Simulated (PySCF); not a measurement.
# C₃H₅F₃SeSi: circular dichroism and optical rotation

Aim: compute the circular dichroism and optical rotation of C₃H₅F₃SeSi (`F[C@H]1C[Si@@H](F)[Se][C@@H]1F`).

Programs: PySCF 2.14.0, with routines of our own; each step states its level. All values are computed. Atoms count from 0.

## Step 1: The starting structure

13 atoms, charge 0, multiplicity 1; geometry from: GFN2-xTB.

## Step 2: Circular dichroism and optical rotation: TDDFT PBE0/def2-SVPD

What the job is given:

```
{"job": {"kind": "ecd", "xc": "PBE0", "basis": "def2-SVPD", "nstates": 12}, "charge": 0, "multiplicity": 1}
F     -0.657768    -0.676059    -1.776027
C     -0.756030    -0.726809    -0.404384
C      0.626693    -0.874784     0.207211
Si     1.501448     0.821655     0.189098
F      2.599775     0.862584    -0.983077
Se    -0.283731     2.131066    -0.284069
C     -1.447443     0.559919     0.043440
F     -1.724287     0.472382     1.377709
H     -1.403450    -1.583298    -0.170262
H      0.517892    -1.238603     1.226770
H      1.185847    -1.618431    -0.358111
H      2.231448     1.155363     1.397254
H     -2.394782     0.715501    -0.483279
```

With the program's defaults for keys left out, this is: TDDFT PBE0/def2-SVPD circular dichroism and optical rotation, one conformer, gas phase.

The run is started by

```bash
$ OMP_NUM_THREADS=1 python excited_run.py task.json out
```

This one command runs all jobs of the session in turn.

The log of the run:

```text
coarse grid: 57544 points
cycle   1  E = -3106.3912225473  dE =  7.868e-02  |g| = 7.693e-01  |ddm| = 5.081e+00
cycle   2  E = -3106.2560428546  dE =  1.352e-01  |g| = 1.190e+00  |ddm| = 1.917e+00
cycle   3  E = -3106.4976772940  dE = -2.416e-01  |g| = 9.231e-02  |ddm| = 1.102e+00
cycle   4  E = -3106.4992448254  dE = -1.568e-03  |g| = 3.579e-02  |ddm| = 1.765e-01
cycle   5  E = -3106.4995573630  dE = -3.125e-04  |g| = 7.936e-03  |ddm| = 5.350e-02
cycle   6  E = -3106.4995690432  dE = -1.168e-05  |g| = 2.870e-03  |ddm| = 1.345e-02
cycle   7  E = -3106.4995708619  dE = -1.819e-06  |g| = 5.994e-04  |ddm| = 4.252e-03
final grid: 120296 points
cycle   8  E = -3106.4995753133  dE = -4.637e-08  |g| = 7.538e-04  |ddm| = 8.218e-03
cycle   9  E = -3106.4995752128  dE =  1.005e-07  |g| = 1.069e-03  |ddm| = 1.816e-03
cycle  10  E = -3106.4995754041  dE = -1.913e-07  |g| = 7.541e-05  |ddm| = 9.992e-04
cycle  11  E = -3106.4995754050  dE = -9.113e-10  |g| = 1.121e-05  |ddm| = 9.191e-05
converged SCF energy = -3106.4995754050

Singlet excitations and rotatory strengths (1e-40 esu^2 cm^2)
state   eV       nm     f(len)   f(vel)    R(len)    R(vel)   main configurations
  1   5.1671   239.9  0.00170  0.00147    13.413    13.100   H->L 0.97
  2   6.1625   201.2  0.01676  0.01759   -13.156   -13.753   H->L+1 0.93
  3   6.5558   189.1  0.02809  0.02817   -24.610   -24.340   H->L+3 0.53, H->L+2 0.27, H-1->L 0.11
  4   6.8241   181.7  0.02183  0.02076   -14.367   -14.280   H->L+2 0.40, H->L+3 0.37, H-1->L 0.18
  5   6.9748   177.8  0.04413  0.04287    23.387    22.166   H-1->L 0.65, H->L+2 0.26
  6   7.1038   174.5  0.01002  0.00942     3.671     3.206   H->L+4 0.87
  7   7.3946   167.7  0.02204  0.02355    21.821    23.481   H->L+5 0.68, H-2->L 0.24
  8   7.5962   163.2  0.02932  0.03042    11.986    11.334   H-2->L 0.48, H-3->L 0.25, H->L+5 0.17
  9   7.6416   162.2  0.01707  0.01819    -8.815    -9.296   H->L+6 0.89
 10   7.7265   160.5  0.00560  0.00542    12.850    12.562   H->L+7 0.87
 11   7.8922   157.1  0.09322  0.09696    96.009    95.433   H-1->L+1 0.27, H-3->L 0.25, H-1->L+3 0.12
 12   7.9677   155.6  0.03025  0.03024    -1.949     0.445   H->L+8 0.69, H-3->L 0.09

Specific rotation (deg / (dm g/mL))
    nm     length   length(OI)   velocity    alpha(len)  alpha(vel)
  633.0      77.12      77.55      77.65       87.535     87.475
  589.3      91.26      91.77      91.77       87.892     87.833
  546.0     109.80     110.40     110.23       88.341     88.284
  436.0     198.31     199.33     197.79       90.222     90.172
  405.0     246.33     247.56     244.97       91.091     91.044
  365.0     345.50     347.11     341.92       92.624     92.582
  355.0     381.59     383.32     377.07       93.108     93.068
```

It took 1.7 min on 1 thread of Arm Neoverse V2, shared host; peak memory 1 GiB.

## Step 3: Outcome

| quantity | value |
| --- | --- |
| state of largest rotatory strength (velocity form) among 12 (step 2, TDDFT PBE0/def2-SVPD) | 7.89 eV, R = +95.4 (velocity), +96.0 (length) ·10⁻⁴⁰ esu² cm² |
| specific rotation at 633.0 nm (step 2, TDDFT PBE0/def2-SVPD) | 77.7 (velocity), 77.1 (length) |

In words: Steps that list no spin-orbit terms leave them out, which matters at and beside the heavy atoms. Rotations belong to one conformer.
